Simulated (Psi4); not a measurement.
# BrF (bromine fluoride): MP3/cc-pVTZ

Aim: the energy change on altering one bond length of BrF (bromine fluoride) at MP3/cc-pVTZ, from 2 runs. Input form: a Python script.

Program for the calculation: Psi4 1.11.

10 further runs of the same task are left out: 8 that didn't finish, 2 set aside as unsound or not needed.

**1. Starting point**

The species is BrF (2 atoms), meant as a singlet with charge 0. As SMILES, `FBr`. The shape is that of a PBE0-D4/def2-TZVP optimisation.

Bond lengths: F1–Br2 1.754 Å.

**2. A single-point energy at MP3/cc-pVTZ**

Contents of brf.xyz:

```xyz
2
BrF
F      0.000000     0.000000     0.023210
Br     0.000000     0.000000     1.776730
```

Contents of brf.py:

```python
import psi4

psi4.set_memory('2200 MB')
psi4.set_num_threads(1)
psi4.core.set_output_file('run.log', False)

with open('brf.xyz') as f:
    atoms = ''.join(f.readlines()[2:])
molecule = psi4.geometry('0 1\n' + atoms + 'symmetry c1')

psi4.set_options(dict(puream=True, e_convergence=1e-09, d_convergence=1e-08, scf_type='pk', num_frozen_docc=10, mp_type='conv'))

energy_value = psi4.energy("mp3/cc-pVTZ", molecule=molecule)
print(f'mp3/cc-pVTZ energy: {energy_value:.10f} Eh')
```

Started as:

```bash
$ python brf.py
```

run.log:

```text
[...]
  Running in c1 symmetry.
[...]
  Nuclear repulsion =   95.060690132447888
[...]
  Multiplicity = 1
[...]
  Nalpha       = 22
  Nbeta        = 22
[...]
    Number of basis functions: 73
[...]
   @RHF iter   1: -2671.74239912261919   -1.94390e+00   1.16553e-02 DIIS/ADIIS
[...]
   @RHF iter  11: -2671.86545693866719   -9.09495e-13   2.09905e-09 DIIS
[...]
    Orbital Energies [Eh]
    ---------------------
    Doubly Occupied:
       1A   -490.105072     2A    -65.242831     3A    -58.599197
       4A    -58.595984     5A    -58.595984     6A    -26.328512
       7A     -9.915357     8A     -7.530764     9A     -7.516729
      10A     -7.516729    11A     -3.276864    12A     -3.269762
      13A     -3.269762    14A     -3.251561    15A     -3.251561
      16A     -1.603899    17A     -1.030298    18A     -0.694595
      19A     -0.694595    20A     -0.664102    21A     -0.451138
      22A     -0.451138
[...]
  @RHF Final Energy: -2671.86545693866719
   => Energetics <=
    Nuclear Repulsion Energy =             95.0606901324478883
    One-Electron Energy =               -3910.1394277536369373
    Two-Electron Energy =                1143.2132806825218267
    Total Energy =                      -2671.8654569386671938
[...]
 Multipole Moments:
 ------------------------------------------------------------------------------------
     Multipole            Electronic (a.u.)      Nuclear  (a.u.)        Total (a.u.)
 ------------------------------------------------------------------------------------
 L = 1.  Multiply by 2.5417464519 to convert [e a0] to [Debye]
 Dipole X            :          0.0000000            0.0000000            0.0000000
 Dipole Y            :         -0.0000000            0.0000000           -0.0000000
 Dipole Z            :          2.2116013           -1.5337389            0.6778624
 Magnitude           :                                                    0.6778624
[...]
	SCS-MP2 Total Energy (a.u.)        : -2672.32802136608279
	SOS-MP2 Total Energy (a.u.)        : -2672.31949224485197
[...]
	SOS-PI-MP2 Total Energy (a.u.)     : -2672.35441803763524
[...]
	MP2 Total Energy (a.u.)            : -2672.34507960854580
[...]
	SCS-MP3 Total Energy (a.u.)        : -2672.32929460923287
[...]
	MP3 Total Energy (a.u.)            : -2672.35017258114567
[...]
```

Standard output:

```text
mp3/cc-pVTZ energy: -2672.3501725811 Eh
```

Run time: 77 s. Hardware: 1 thread of Intel Xeon at 2.50GHz (Skylake/Cascade Lake), shared host; peak memory 1.1 GiB.

**3. The distorted shape at the same level**

Contents of job.py:

```python
import psi4

psi4.set_memory('2200 MB')
psi4.set_num_threads(1)
psi4.set_output_file('psi4.out', False)

mol = psi4.geometry("""
0 1
F      0.000000     0.000000    -0.853570
Br     0.000000     0.000000     1.776730
symmetry c1
no_reorient
no_com
""")

options = {'basis': 'cc-pVTZ', 'puream': True, 'e_convergence': 1e-09, 'd_convergence': 1e-08, 'scf_type': 'pk', 'num_frozen_docc': 10, 'mp_type': 'conv'}
psi4.set_options(options)

e_tot = psi4.energy("mp3", molecule=mol)
print(f'total energy {e_tot:.8f} hartree = {e_tot * 27.211386:.5f} eV')
```

Started as:

```bash
$ python job.py
```

psi4.out:

```text
[...]
  Running in c1 symmetry.
[...]
  Nuclear repulsion =   63.373311546610658
[...]
  Multiplicity = 1
[...]
  Nalpha       = 22
  Nbeta        = 22
[...]
    Number of basis functions: 73
[...]
   @RHF iter   1: -2671.56387978055363   -2.29211e+00   1.17831e-02 ADIIS/DIIS
[...]
   @RHF iter  11: -2671.72021070074834   -1.81899e-12   4.81740e-09 DIIS
[...]
    Orbital Energies [Eh]
    ---------------------
    Doubly Occupied:
       1A   -490.157014     2A    -65.293822     3A    -58.650430
       4A    -58.646730     5A    -58.646730     6A    -26.288777
       7A     -9.963960     8A     -7.579893     9A     -7.564157
      10A     -7.564157    11A     -3.325446    12A     -3.318649
      13A     -3.318649    14A     -3.298286    15A     -3.298286
      16A     -1.483384    17A     -1.056481    18A     -0.607109
      19A     -0.607109    20A     -0.505707    21A     -0.505707
      22A     -0.487902
[...]
  @RHF Final Energy: -2671.72021070074834
   => Energetics <=
    Nuclear Repulsion Energy =             63.3733115466106582
    One-Electron Energy =               -3845.8502751830128545
    Two-Electron Energy =                1110.7567529356542764
    Total Energy =                      -2671.7202107007478844
[...]
 Multipole Moments:
 ------------------------------------------------------------------------------------
     Multipole            Electronic (a.u.)      Nuclear  (a.u.)        Total (a.u.)
 ------------------------------------------------------------------------------------
 L = 1.  Multiply by 2.5417464519 to convert [e a0] to [Debye]
 Dipole X            :         -0.0000000            0.0000000           -0.0000000
 Dipole Y            :          0.0000000            0.0000000            0.0000000
 Dipole Z            :       -101.3363940          102.9965367            1.6601427
 Magnitude           :                                                    1.6601427
[...]
	SCS-MP2 Total Energy (a.u.)        : -2672.23761332976164
	SOS-MP2 Total Energy (a.u.)        : -2672.23295162549311
[...]
	SOS-PI-MP2 Total Energy (a.u.)     : -2672.27239323508911
[...]
	MP2 Total Energy (a.u.)            : -2672.24693673829915
[...]
	SCS-MP3 Total Energy (a.u.)        : -2672.23788430165496
[...]
	MP3 Total Energy (a.u.)            : -2672.24802062587150
[...]
```

Standard output:

```text
total energy -2672.24802063 hartree = -72715.57238 eV
```

It took 68 s on 1 thread of Intel Xeon at 2.50GHz (Skylake/Cascade Lake), shared host; peak memory 1.1 GiB.

**4. Summary of results**

At MP3/cc-pVTZ, 10 core orbitals frozen:

| quantity | value |
| --- | --- |
| first shape: total energy | -2672.35017 Eh |
| first shape: HOMO energy (Hartree–Fock orbitals) | -12.28 eV |
| first shape: LUMO energy (Hartree–Fock orbitals) | 0.94 eV |
| first shape: HOMO–LUMO gap (Hartree–Fock orbitals) | 13.22 eV |
| first shape: correlation energy (10 core orbitals frozen) | -484.7 mEh |
| distorted shape: total energy | -2672.24802 Eh |
| distorted shape: HOMO energy (Hartree–Fock orbitals) | -13.28 eV |
| distorted shape: LUMO energy (Hartree–Fock orbitals) | -4.16 eV |
| distorted shape: HOMO–LUMO gap (Hartree–Fock orbitals) | 9.12 eV |
| distorted shape: correlation energy (10 core orbitals frozen) | -527.8 mEh |
| energy change with the F1–Br2 bond stretched from 1.754 to 2.630 Å | 2.780 eV |

What this shows: One bond (distorted shape) is far stretched, which a spin-restricted single reference describes badly; perturbation theory on it can break down and give far too much correlation. With the F1–Br2 bond stretched from 1.754 to 2.630 Å the energy rises by 2.78 eV (64 kcal/mol). The first shape isn't relaxed at this level, so the change isn't measured from a minimum. A restricted reference can't describe the breaking bond well at this length.
